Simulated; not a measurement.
# Be3Au2: what a guessed cell relaxes into, part 2 of 3

The task: take a trial cell of Be3Au2 to zero force and stress.

DFT PBE, scalar-relativistic, plane waves, PAW. Earlier steps stand in the parts before.

**4. Relaxation on the finer mesh**

The end of the coarse run is made exact in the group found at a tolerance of 0.06 Å and reduced to its primitive cell.

Input file input.yaml:

```yaml
crystal:
  lattice:
    - [3.2784046865, 0.0, 0.0]
    - [-1.6392023432, 2.8391817424, 0.0]
    - [0.0, 0.0, 7.557106935]
  atoms:
    - { symbol: Be, position: [0.3333333333, 0.6666666667, 0.85756378] }
    - { symbol: Be, position: [0.6666666667, 0.3333333333, 0.14243622] }
    - { symbol: Be, position: [0.0, 0.0, 0.0] }
    - { symbol: Au, position: [0.0, 0.0, 0.3209657838] }
    - { symbol: Au, position: [0.0, 0.0, 0.6790342162] }
basis:
  ecutwfc: 420
kpoints:
  mp_grid: { grid: [12, 12, 6] }
hamiltonian:
  xc: pbe
scf:
  occupations: { method: gaussian, width: 0.1 }
output:
  forces: true
  stress: true
  eigenvalues: true
  write_density: true
  write_potential: true
  elf: true
  volumetric_format: npy
relax:
  adjacent_minimum: "off"
  f_tol: 0.01
  max_steps: 80
  cell: { stress_tol: 0.05 }
```

Started as:

```bash
$ dft run input.yaml --threads 1 --pin off --max-ram 2560MiB --backend cpu --events-out ev --progress --plain --runs-dir out
```

Log:

```text
Warning: RAYON_NUM_THREADS=1 ignored (pool sized by the plan → 1); use --threads N
Engine: dft, x86_64-unknown-linux-gnu
Pseudopotentials: kind: paw
Pseudopotential: Be, paw, valence charge 2, recommended cutoff 420 eV (normal), Be.paw
Pseudopotential: Au, paw, valence charge 19, recommended cutoff 420 eV (normal), Au.paw
Functional definition: PBE
  parameter kappa = 0.804
  parameter beta = 0.06672455060314922
  exchange = pbe_x(kappa = kappa, mu = beta*pi^2/3)
  correlation = pbe_c(beta = beta)
Crystal: 5 atoms, lattice volume = 70.341 Å³
Basis set: ecut = 420 eV, 1393 PW (Γ), exchange–correlation on 48×48×108 points (8 copies of the dense FFT grid, shifted against one another)
Bands: 27, of which v1, the nominal top of the filled ones, is band 22 counted from 1 (21 counted from 0)
Symmetry: 12 space group operations
Space group: P-3m1 (ITA 164), of the structure as read, at distance tolerance 4.1e-5 Å
k-points: 100 of 864
Non-local potential: Be, projectors of the file, l = 0: 2, l = 1: 2, l = 2: 1
Non-local potential: Au, projectors of the file, l = 0: 3, l = 1: 2, l = 2: 2, l = 3: 1
PAW form: soft (Blöchl's): semilocal exchange-correlation on the pseudo side does not see the compensation charge
PAW one-centre angular grid: Be, 110 points (default); XC on 64 Gauss nodes
PAW one-centre angular grid: Au, 590 points (default); XC on 64 Gauss nodes
Initial density: superposition of atomic densities (neutral atoms: chi_scale 0, normalization atom), corrected by the library's trained network
Initial wavefunctions: pseudopotential atomic-orbital guess
Functional: x = pbe(κ = 0.804, μ = 0.2195149727645171), c = pbe(β = 0.06672455060314922)
SCF iter   1: F=—  HF=-26575.769449 eV  |F-HF|=—  |Δ(HF+E_count)|=         —  Δρ=4.36e-3  dr2=9.70e-2  ethr=1.77e-3  ⟨swp⟩=6.0  Hψ=12314  notcnv=0
preconditioner: auto → Kerker (q_TF=auto, 2.523 Å⁻¹)  [metal: Δε(μ)=0.005 eV  Ē_g=7.927 eV  σ=0.100 eV  W_gap=0.03  n_scr=24 (ndim 8)  ℏωp=23.4 eV  f_vac=0.000  D(μ)=1.88/eV (n_scr^D=4)]
SCF iter   2: F=—  HF=-26575.763014 eV  |F-HF|=—  |Δ(HF+E_count)|=   6.44e-3  Δρ=2.49e-3  dr2=2.96e-2  ethr=2.20e-4  ⟨swp⟩=1.0  Hψ=3500  notcnv=0
SCF iter   3: F=—  HF=-26575.759435 eV  |F-HF|=—  |Δ(HF+E_count)|=   3.58e-3  Δρ=8.22e-4  dr2=3.22e-3  ethr=6.73e-5  ⟨swp⟩=1.5  Hψ=2681  notcnv=0
SCF iter   4: F=—  HF=-26575.759157 eV  |F-HF|=—  |Δ(HF+E_count)|=   2.78e-4  Δρ=3.64e-4  dr2=2.02e-4  ethr=7.31e-6  ⟨swp⟩=1.9  Hψ=2876  notcnv=0
SCF iter   5: F=—  HF=-26575.759153 eV  |F-HF|=—  |Δ(HF+E_count)|=   3.60e-6  Δρ=1.31e-4  dr2=1.64e-5  ethr=4.59e-7  ⟨swp⟩=2.3  Hψ=3923  notcnv=0
SCF iter   6: F=—  HF=-26575.759184 eV  |F-HF|=—  |Δ(HF+E_count)|=   3.10e-5  Δρ=4.52e-5  dr2=1.57e-6  ethr=3.74e-8  ⟨swp⟩=2.0  Hψ=3962  notcnv=0
SCF iter   7: F=—  HF=-26575.759184 eV  |F-HF|=—  |Δ(HF+E_count)|=   1.39e-7  Δρ=8.48e-6  dr2=1.14e-7  ethr=3.58e-9  ⟨swp⟩=2.1  Hψ=3968  notcnv=0
SCF iter   8: F=-26575.759184 eV  HF=-26575.759184 eV  |F-HF|=1.51e-9  |Δ(HF+E_count)|=   1.12e-8  Δρ=1.96e-6  dr2=4.84e-9  ethr=2.27e-10  ⟨swp⟩=10.5  Hψ=16885  notcnv=0
SCF 1 converged in 8 iterations: F = -26575.759184 eV  dr2 = 4.84e-9
relax step   1: F+E_penalty+E_count = -26575.75918446 eV  Δ(F+E_penalty+E_count) = +0.000e0 eV  max|allowed force component| = 1.028e-2 eV/Å  Δτ_max = 0.0000 Å  P = +0.099 GPa  Ω = 70.341 Å³  (8 SCF iters, dr2 threshold 1.00e-7 eV, accepted)
Crystal: 5 atoms, lattice volume = 70.091 Å³
Basis set: ecut = 420 eV, 1369 PW (Γ), exchange–correlation on 48×48×108 points (8 copies of the dense FFT grid, shifted against one another)
Initial density: handed on by an earlier stage of this run
Initial wavefunctions: those handed on with the density
iter 1 solved again at ethr=5.01e-6 eV; its pass at ethr=3.10e-3 eV (dr2=2.21e-3 eV) is discarded
SCF iter   1: F=—  HF=-26575.776760 eV  |F-HF|=—  |Δ(HF+E_count)|=         —  Δρ=1.63e-3  dr2=2.21e-3  ethr=5.01e-6  ⟨swp⟩=1.4  Hψ=15200  notcnv=0
preconditioner: auto → Kerker (q_TF=auto, 2.525 Å⁻¹)  [metal: Δε(μ)=0.020 eV  Ē_g=7.896 eV  σ=0.100 eV  W_gap=0.11  n_scr=24 (ndim 8)  ℏωp=23.5 eV  f_vac=0.000  D(μ)=1.57/eV (n_scr^D=4)]
SCF iter   2: F=—  HF=-26575.776594 eV  |F-HF|=—  |Δ(HF+E_count)|=   1.65e-4  Δρ=9.80e-4  dr2=8.82e-4  ethr=5.01e-6  ⟨swp⟩=1.0  Hψ=2700  notcnv=0
SCF iter   3: F=—  HF=-26575.776498 eV  |F-HF|=—  |Δ(HF+E_count)|=   9.66e-5  Δρ=1.31e-4  dr2=2.79e-5  ethr=2.00e-6  ⟨swp⟩=2.1  Hψ=3306  notcnv=0
SCF iter   4: F=—  HF=-26575.776534 eV  |F-HF|=—  |Δ(HF+E_count)|=   3.62e-5  Δρ=5.84e-5  dr2=3.95e-6  ethr=6.34e-8  ⟨swp⟩=2.1  Hψ=3640  notcnv=0
SCF iter   5: F=-26575.776533 eV  HF=-26575.776534 eV  |F-HF|=2.57e-7  |Δ(HF+E_count)|=   2.98e-7  Δρ=1.53e-5  dr2=4.61e-7  ethr=1.14e-9  ⟨swp⟩=7.2  Hψ=18522  notcnv=0
SCF 2 converged in 5 iterations: F = -26575.776533 eV  dr2 = 4.61e-7
relax step   2: F+E_penalty+E_count = -26575.77653344 eV  Δ(F+E_penalty+E_count) = -1.735e-2 eV  max|allowed force component| = 1.632e-1 eV/Å  Δτ_max = 0.0028 Å  P = -0.353 GPa  Ω = 70.091 Å³  energy of the carried Pulay correction = +6.613e-5 eV  (5 SCF iters, dr2 threshold 5.00e-7 eV, accepted)
Crystal: 5 atoms, lattice volume = 69.142 Å³
Basis set: ecut = 420 eV, 1381 PW (Γ), exchange–correlation on 48×48×108 points (8 copies of the dense FFT grid, shifted against one another)
iter 1 solved again at ethr=4.53e-5 eV; its pass at ethr=3.10e-3 eV (dr2=1.99e-2 eV) is discarded
SCF iter   1: F=—  HF=-26575.788155 eV  |F-HF|=—  |Δ(HF+E_count)|=         —  Δρ=4.35e-3  dr2=1.95e-2  ethr=4.53e-5  ⟨swp⟩=1.2  Hψ=13629  notcnv=0
preconditioner: auto → Kerker (q_TF=auto, 2.530 Å⁻¹)  [metal: Δε(μ)=0.025 eV  Ē_g=7.939 eV  σ=0.100 eV  W_gap=0.14  n_scr=24 (ndim 8)  ℏωp=23.6 eV  f_vac=0.000  D(μ)=1.58/eV (n_scr^D=4)]
SCF iter   2: F=—  HF=-26575.785820 eV  |F-HF|=—  |Δ(HF+E_count)|=   2.34e-3  Δρ=2.33e-3  dr2=5.74e-3  ethr=4.44e-5  ⟨swp⟩=1.0  Hψ=2700  notcnv=0
SCF iter   3: F=—  HF=-26575.784756 eV  |F-HF|=—  |Δ(HF+E_count)|=   1.06e-3  Δρ=2.71e-4  dr2=1.32e-4  ethr=1.31e-5  ⟨swp⟩=2.3  Hψ=3905  notcnv=0
SCF iter   4: F=—  HF=-26575.784780 eV  |F-HF|=—  |Δ(HF+E_count)|=   2.47e-5  Δρ=1.39e-4  dr2=2.51e-5  ethr=3.00e-7  ⟨swp⟩=2.3  Hψ=4071  notcnv=0
SCF iter   5: F=—  HF=-26575.784777 eV  |F-HF|=—  |Δ(HF+E_count)|=   3.86e-6  Δρ=4.85e-5  dr2=3.55e-6  ethr=5.70e-8  ⟨swp⟩=2.4  Hψ=4002  notcnv=0
SCF iter   6: F=-26575.784777 eV  HF=-26575.784777 eV  |F-HF|=4.39e-8  |Δ(HF+E_count)|=   1.71e-7  Δρ=1.32e-5  dr2=2.49e-7  ethr=1.14e-9  ⟨swp⟩=6.8  Hψ=17968  notcnv=0
SCF 3 converged in 6 iterations: F = -26575.784777 eV  dr2 = 2.49e-7
relax step   3: F+E_penalty+E_count = -26575.78477670 eV  Δ(F+E_penalty+E_count) = -8.243e-3 eV  max|allowed force component| = 2.596e-2 eV/Å  Δτ_max = 0.0291 Å  P = +0.011 GPa  Ω = 69.142 Å³  energy of the carried Pulay correction = +3.188e-4 eV  (6 SCF iters, dr2 threshold 5.00e-7 eV, accepted)
Crystal: 5 atoms, lattice volume = 69.195 Å³
iter 1 solved again at ethr=2.88e-7 eV; its pass at ethr=3.10e-3 eV (dr2=1.27e-4 eV) is discarded
SCF iter   1: F=—  HF=-26575.784902 eV  |F-HF|=—  |Δ(HF+E_count)|=         —  Δρ=5.36e-4  dr2=1.24e-4  ethr=2.88e-7  ⟨swp⟩=2.6  Hψ=13009  notcnv=0
preconditioner: auto → Kerker (q_TF=auto, 2.530 Å⁻¹)  [metal: Δε(μ)=0.021 eV  Ē_g=7.947 eV  σ=0.100 eV  W_gap=0.12  n_scr=24 (ndim 8)  ℏωp=23.6 eV  f_vac=0.000  D(μ)=1.64/eV (n_scr^D=4)]
SCF iter   2: F=—  HF=-26575.784881 eV  |F-HF|=—  |Δ(HF+E_count)|=   2.11e-5  Δρ=2.84e-4  dr2=3.85e-5  ethr=2.81e-7  ⟨swp⟩=1.0  Hψ=2702  notcnv=0
SCF iter   3: F=—  HF=-26575.784899 eV  |F-HF|=—  |Δ(HF+E_count)|=   1.79e-5  Δρ=3.68e-5  dr2=2.03e-6  ethr=8.74e-8  ⟨swp⟩=2.0  Hψ=3856  notcnv=0
SCF iter   4: F=—  HF=-26575.784898 eV  |F-HF|=—  |Δ(HF+E_count)|=   3.89e-7  Δρ=1.57e-5  dr2=3.04e-7  ethr=4.61e-9  ⟨swp⟩=2.5  Hψ=4560  notcnv=0
SCF iter   5: F=-26575.784898 eV  HF=-26575.784898 eV  |F-HF|=1.72e-9  |Δ(HF+E_count)|=   4.26e-8  Δρ=4.87e-6  dr2=1.42e-8  ethr=9.57e-11  ⟨swp⟩=6.4  Hψ=17385  notcnv=0
SCF 4 converged in 5 iterations: F = -26575.784898 eV  dr2 = 1.42e-8
relax step   4: F+E_penalty+E_count = -26575.78489844 eV  Δ(F+E_penalty+E_count) = -1.217e-4 eV  max|allowed force component| = 7.393e-3 eV/Å  Δτ_max = 0.0038 Å  P = +0.046 GPa  Ω = 69.195 Å³  energy of the carried Pulay correction = +3.046e-4 eV  (5 SCF iters, dr2 threshold 4.21e-8 eV, accepted)
Crystal: 5 atoms, lattice volume = 69.263 Å³
iter 1 solved again at ethr=3.10e-7 eV; its pass at ethr=3.10e-3 eV (dr2=1.37e-4 eV) is discarded
SCF iter   1: F=—  HF=-26575.784868 eV  |F-HF|=—  |Δ(HF+E_count)|=         —  Δρ=2.08e-4  dr2=1.47e-4  ethr=3.10e-7  ⟨swp⟩=2.3  Hψ=11887  notcnv=0
preconditioner: auto → Kerker (q_TF=auto, 2.530 Å⁻¹)  [metal: Δε(μ)=0.021 eV  Ē_g=7.944 eV  σ=0.100 eV  W_gap=0.11  n_scr=24 (ndim 8)  ℏωp=23.6 eV  f_vac=0.000  D(μ)=1.64/eV (n_scr^D=4)]
SCF iter   2: F=—  HF=-26575.784864 eV  |F-HF|=—  |Δ(HF+E_count)|=   4.31e-6  Δρ=8.75e-5  dr2=3.24e-5  ethr=3.10e-7  ⟨swp⟩=1.0  Hψ=2700  notcnv=0
SCF iter   3: F=—  HF=-26575.784893 eV  |F-HF|=—  |Δ(HF+E_count)|=   2.89e-5  Δρ=2.55e-5  dr2=2.71e-6  ethr=7.36e-8  ⟨swp⟩=1.1  Hψ=2713  notcnv=0
SCF iter   4: F=—  HF=-26575.784881 eV  |F-HF|=—  |Δ(HF+E_count)|=   1.12e-5  Δρ=9.87e-6  dr2=1.36e-7  ethr=6.16e-9  ⟨swp⟩=1.9  Hψ=3156  notcnv=0
SCF iter   5: F=—  HF=-26575.784881 eV  |F-HF|=—  |Δ(HF+E_count)|=   2.17e-8  Δρ=4.55e-6  dr2=2.73e-8  ethr=3.08e-10  ⟨swp⟩=2.0  Hψ=3936  notcnv=0
SCF iter   6: F=-26575.784881 eV  HF=-26575.784881 eV  |F-HF|=7.57e-10  |Δ(HF+E_count)|=  5.24e-10  Δρ=1.25e-6  dr2=1.61e-9  ethr=1.45e-11  ⟨swp⟩=7.2  Hψ=14707  notcnv=0
SCF 5 converged in 6 iterations: F = -26575.784881 eV  dr2 = 1.61e-9
relax step   5: F+E_penalty+E_count = -26575.78488136 eV  Δ(F+E_penalty+E_count) = +1.708e-5 eV  max|allowed force component| = 3.921e-3 eV/Å  Δτ_max = 0.0008 Å  P = -0.053 GPa  Ω = 69.263 Å³  energy of the carried Pulay correction = +2.865e-4 eV  (6 SCF iters, dr2 threshold 6.36e-9 eV, accepted)
Crystal: 5 atoms, lattice volume = 69.226 Å³
iter 1 solved again at ethr=1.11e-7 eV; its pass at ethr=3.10e-3 eV (dr2=4.88e-5 eV) is discarded
SCF iter   1: F=—  HF=-26575.784870 eV  |F-HF|=—  |Δ(HF+E_count)|=         —  Δρ=1.14e-4  dr2=5.24e-5  ethr=1.11e-7  ⟨swp⟩=2.1  Hψ=12516  notcnv=0
preconditioner: auto → Kerker (q_TF=auto, 2.530 Å⁻¹)  [metal: Δε(μ)=0.020 eV  Ē_g=7.944 eV  σ=0.100 eV  W_gap=0.11  n_scr=24 (ndim 8)  ℏωp=23.6 eV  f_vac=0.000  D(μ)=1.63/eV (n_scr^D=4)]
SCF iter   2: F=—  HF=-26575.784907 eV  |F-HF|=—  |Δ(HF+E_count)|=   3.70e-5  Δρ=4.79e-5  dr2=1.20e-5  ethr=1.11e-7  ⟨swp⟩=1.0  Hψ=2700  notcnv=0
SCF iter   3: F=—  HF=-26575.784897 eV  |F-HF|=—  |Δ(HF+E_count)|=   1.08e-5  Δρ=1.39e-5  dr2=1.26e-6  ethr=2.73e-8  ⟨swp⟩=1.0  Hψ=2702  notcnv=0
SCF iter   4: F=—  HF=-26575.784898 eV  |F-HF|=—  |Δ(HF+E_count)|=   1.79e-6  Δρ=7.35e-6  dr2=7.28e-8  ethr=2.86e-9  ⟨swp⟩=1.5  Hψ=2771  notcnv=0
SCF iter   5: F=—  HF=-26575.784898 eV  |F-HF|=—  |Δ(HF+E_count)|=   1.44e-8  Δρ=4.15e-6  dr2=1.49e-8  ethr=1.65e-10  ⟨swp⟩=2.0  Hψ=3991  notcnv=0
SCF iter   6: F=-26575.784898 eV  HF=-26575.784898 eV  |F-HF|=3.64e-12  |Δ(HF+E_count)|=   1.18e-9  Δρ=6.55e-7  dr2=3.46e-10  ethr=1.58e-11  ⟨swp⟩=7.0  Hψ=14586  notcnv=0
SCF 6 converged in 6 iterations: F = -26575.784898 eV  dr2 = 3.46e-10
relax step   6: F+E_penalty+E_count = -26575.78489838 eV  Δ(F+E_penalty+E_count) = -1.703e-5 eV  max|allowed force component| = 5.343e-5 eV/Å  Δτ_max = 0.0003 Å  P = -0.001 GPa  Ω = 69.226 Å³  energy of the carried Pulay correction = +2.964e-4 eV  (6 SCF iters, dr2 threshold 6.97e-9 eV, accepted)
Initial wavefunctions: pseudopotential atomic-orbital guess (no wavefunctions were taken with the density)
iter 1 solved again at ethr=6.53e-7 eV; its pass at ethr=3.10e-3 eV (dr2=2.87e-4 eV) is discarded
SCF iter   1: F=—  HF=-26575.784683 eV  |F-HF|=—  |Δ(HF+E_count)|=         —  Δρ=7.84e-5  dr2=5.07e-7  ethr=6.53e-7  ⟨swp⟩=3.0  Hψ=18968  notcnv=0
eigensolver tolerance schedule: the retry pair's looser diagonalisation over-reported the residual by 565.79 of it (diagonalisation noise at 0.14 of the residual, at the tolerance the schedule requests for it); recorded, not acted on — ethr = c·dr2/N_el stays at c = 1.0e-1
preconditioner: auto → Kerker (q_TF=auto, 2.530 Å⁻¹)  [metal: Δε(μ)=0.021 eV  Ē_g=7.945 eV  σ=0.100 eV  W_gap=0.12  n_scr=24 (ndim 8)  ℏωp=23.6 eV  f_vac=0.000  D(μ)=1.64/eV (n_scr^D=4)]
SCF iter   2: F=—  HF=-26575.784724 eV  |F-HF|=—  |Δ(HF+E_count)|=   4.17e-5  Δρ=4.02e-5  dr2=1.29e-7  ethr=1.15e-9  ⟨swp⟩=2.1  Hψ=4188  notcnv=0
SCF iter   3: F=—  HF=-26575.784726 eV  |F-HF|=—  |Δ(HF+E_count)|=   1.92e-6  Δρ=3.02e-6  dr2=2.82e-9  ethr=2.93e-10  ⟨swp⟩=2.5  Hψ=4888  notcnv=0
SCF iter   4: F=—  HF=-26575.784726 eV  |F-HF|=—  |Δ(HF+E_count)|=   5.64e-9  Δρ=9.38e-7  dr2=2.33e-10  ethr=6.40e-12  ⟨swp⟩=2.5  Hψ=4856  notcnv=0
SCF iter   5: F=-26575.784726 eV  HF=-26575.784726 eV  |F-HF|=1.82e-11  |Δ(HF+E_count)|=  2.55e-10  Δρ=1.18e-7  dr2=1.42e-11  ethr=1.00e-12  ⟨swp⟩=6.1  Hψ=12473  notcnv=0
SCF 7 converged in 5 iterations: F = -26575.784726 eV  dr2 = 1.42e-11
relax step   7: F+E_penalty+E_count = -26575.78472640 eV  Δ(F+E_penalty+E_count) = +1.720e-4 eV  max|allowed force component| = 2.300e-4 eV/Å  Δτ_max = 0.0000 Å  P = -0.001 GPa  Ω = 69.226 Å³  stress off target by 8.98e-3 GPa  SCF on the basis re-selected at this cell (its energy is not comparable with the rows above)  (5 SCF iters)
basis re-selected at this cell: Δ(F+E_penalty+E_count) = +1.720e-4 eV, ΔP = -0.000 GPa vs the last step (what re-selecting the basis moved, of the pressure what is left beyond the Pulay correction that the steps carried, after the strain that the cell walked since its last selection, with what the two solves' SCF thresholds leave and, on support functions, any second-order correction that the steps lacked; it is no measure of the basis error at this ecutwfc). This SCF's stress stands 8.98e-3 GPa from its target on what of the cell is left free (relax.cell.stress_tol is 5.00e-2 GPa) and its largest allowed force component is 2.30e-4 eV/Å (relax.f_tol is 1.00e-2 eV/Å): within both
SCF converged after 5 iterations
Free energy (F): -26575.784726 eV
Harris-Foulkes:  -26575.784726 eV  (|F-HF|=1.82e-11)
Internal energy: -26575.776536 eV  (E = F + TS)
E sigma→0 (E₀):  -26575.780631 eV
Entropy (-TS):   -0.008191 eV (-1.638 meV/atom)
Fermi energy:    12.420636 eV
--- Per-component energies (eV) ---
  E_band       = -700.080176
  E_kinetic    = 1265.796812
  E_local      = -5880.059708  (includes V_loc(G=0)·N_el)
  E_nonlocal   = 158.062416
  E_hartree    = 2546.117569
  E_xc         = -513.793807
  E_vxc        = -610.817015  (∫ρ·V_xc dr)
  E_paw        = -19590.090661  (= ΣΔE_a)
  E_vpaw       = -725.300863  (= ΣTr[D̂ρ^β])
  E_aug_tail   = 0.002892  (compensation charges beyond the density's cutoff)
  E_ewald      = -4561.812048
  E_smearing   = -0.008191  (= −TS)
  E_closure    = -0.000000  (closes the sum)
  Σ components = -26575.784726   (vs F -26575.784726, Δ=0.00e0)
--- Forces (eV/Å), atoms counted from 1 ---
  atom   1  Be     0.00000000     0.00000000     0.00006242
  atom   2  Be    -0.00000000    -0.00000000    -0.00006242
  atom   3  Be    -0.00000000    -0.00000000     0.00000000
  atom   4  Au     0.00000000     0.00000000     0.00022996
  atom   5  Au    -0.00000000    -0.00000000    -0.00022996
  max |Σ_I F_I| component: 3.70e-17 eV/Å
--- Stress (GPa, compression-positive) ---
       -0.006219       0.000000      -0.000000
        0.000000      -0.006219      -0.000000
       -0.000000      -0.000000       0.008984
  P = ⅓ Tr σ = -0.0012 GPa (-0.012 kbar)
--- Band table (eV; the first three rows and the last of 100) ---
  k-point 0: bands = ["-93.7704", "-93.7657", "-45.3238", "-45.2155", "-45.1308", "-45.1308", "-45.1217", "-45.1217", "2.8779", "4.6155", "5.4617", "7.1202", "7.1927", "7.3709", "7.3709", "7.4577", "7.4577", "7.8719", "7.8719", "8.5578", "8.5578", "13.4350", "15.7451", "17.1531", "17.1531", "18.6775", "18.6775"]
  k-point 1: bands = ["-93.7704", "-93.7657", "-45.3239", "-45.2155", "-45.1308", "-45.1308", "-45.1217", "-45.1217", "2.9452", "4.4112", "5.5722", "6.6173", "7.3720", "7.3720", "7.4590", "7.4590", "7.8765", "7.8765", "7.9294", "8.5476", "8.5476", "12.7379", "16.4347", "17.1892", "17.1892", "18.6626", "18.6626"]
  k-point 2: bands = ["-93.7704", "-93.7657", "-45.3239", "-45.2155", "-45.1308", "-45.1308", "-45.1217", "-45.1217", "3.1324", "4.0177", "5.7618", "6.2722", "7.3743", "7.3743", "7.4614", "7.4614", "7.8865", "7.8865", "8.5268", "8.5268", "8.8859", "11.5461", "17.2655", "17.2655", "17.5696", "18.6286", "18.6286"]
  k-point 99: bands = ["-93.7689", "-93.7642", "-45.3182", "-45.2107", "-45.1627", "-45.1627", "-45.1530", "-45.1530", "6.1710", "6.4455", "6.4455", "6.6181", "6.6181", "7.3359", "7.3924", "7.3924", "8.0853", "8.0853", "10.0813", "10.4415", "10.4415", "10.5702", "13.5089", "13.5089", "13.8895", "16.0189", "16.0189"]
--- Relaxed structure (6 steps of the walk, 6 accepted, 1 SCFs on fresh bases) ---
  F+E_penalty+E_count = -26575.78472640 eV   max|allowed force component| = 2.300e-4 eV/Å   (the final SCF, on the basis selected at the relaxed cell)
  cell:  # Å, volume = 69.2259 Å³
    - [3.2098577389042453, -2.8263966262478005e-11, 1.3865712346055969e-18]
    - [-1.6049288694276453, 2.7798183444392857, -6.932856173028003e-19]
    - [3.1962091611352813e-18, -2.813385092990317e-29, 7.758299020062465]
  atoms:
    - { symbol: Be, position: [0.3333333333333333, 0.6666666666666667, 0.8550597136112189] }
    - { symbol: Be, position: [0.6666666666666669, 0.3333333333333333, 0.1449402863887812] }
    - { symbol: Be, position: [4.91535846437716e-34, 9.496757048017578e-35, 2.2954862103943578e-20] }
    - { symbol: Au, position: [5.4404842627191615e-19, 1.0596949059413605e-33, 0.3241545713216375] }
    - { symbol: Au, position: [-5.44048426271915e-19, -1.0167333859541174e-33, 0.6758454286783626] }
```

Wall time 33 s (1 thread of AMD EPYC 9R14 (Zen 4), shared host); peak memory 0.51 GiB.

The steps of the relaxation:

| step | energy from step 1 (eV/cell) | largest force component (eV/Å) | pressure (GPa) | volume (Å³) |
| --- | --- | --- | --- | --- |
| 1 | 0.0000 | 0.0103 | 0.10 | 70.34 |
| 2 | -0.0173 | 0.1632 | -0.35 | 70.09 |
| 3 | -0.0256 | 0.0260 | 0.01 | 69.14 |
| 4 | -0.0257 | 0.0074 | 0.05 | 69.20 |
| 5 | -0.0257 | 0.0039 | -0.05 | 69.26 |
| 6 | -0.0257 | 0.0001 | 0.00 | 69.23 |
| 7 | -0.0255 | 0.0002 | 0.00 | 69.23 |

Step 1 is the start. Step 7 repeats the geometry before it on a plane-wave basis chosen anew for that cell, so its energy need not be comparable with the rows above.

|  | before | after | change |
| --- | --- | --- | --- |
| a (Å) | 3.278 | 3.210 | -2.1 % |
| b (Å) | 3.278 | 3.210 | -2.1 % |
| c (Å) | 7.557 | 7.758 | +2.7 % |
| volume (Å³/atom) | 14.07 | 13.85 | -1.6 % |
| shortest distance (Å) | 2.177 | 2.168 | -0.4 % |
| space group (0.01 Å) | P-3m1 | P-3m1 | same |

The run keeps the 12 symmetry operations of the start, so it could not have lowered the symmetry.

Density in a lattice plane of the grid's cell (edges 3.21 and 7.76 Å, at 0.000 of the third edge), which holds Be and Au.

Ten even steps from '0' (0.06 e/Å³) to '9' (13.31 e/Å³):
```
0000000000
0000000000
0000000000
0000000000
4310000013
9730000037
9730000037
4310000013
0000000000
0000000000
0000000000
4310000013
9730000037
9730000037
4310000013
0000000000
0000000000
0000000000
0000000000
0000000000
```
Columns run along the first of these edges and rows up along the second, over one cell in 10 and 20 even steps from the bottom left corner. Atoms in the plane (fractional): Be at (0.00, 0.00), Au at (0.00, 0.32), Au at (1.00, 0.68).

ELF in the same plane.

Ten even steps from ' ' (0.00) to '@' (0.75):
```
  ..++##########++..
########**++**######
++******==--==******
======++==--==++====
##**++====--====++**
@@%%**++--::--++**%%
@@%%##==--::--==##%%
##**++--::..::--++**
====--::::..::::--==
------::......::----
====--::::..::::--==
##**++--::..::--++**
@@%%##==--::--==##%%
@@%%**++--::--++**%%
##**++====--====++**
======++==--==++====
++******==--==******
########**++**######
  ..++##########++..
    --##%%%%%%##--  
```
Columns run along the first of these edges and rows up along the second, over one cell in 10 and 20 even steps from the bottom left corner. Atoms in the plane (fractional): Be at (0.00, 0.00), Au at (0.00, 0.32), Au at (1.00, 0.68).

Both are smooth fields of the valence electrons: close to the nuclei they are not physical.

Outside the cores ELF peaks at 0.69 on the Be–Be line, 1.0 Å from Be.

[end of part 2 of 3]
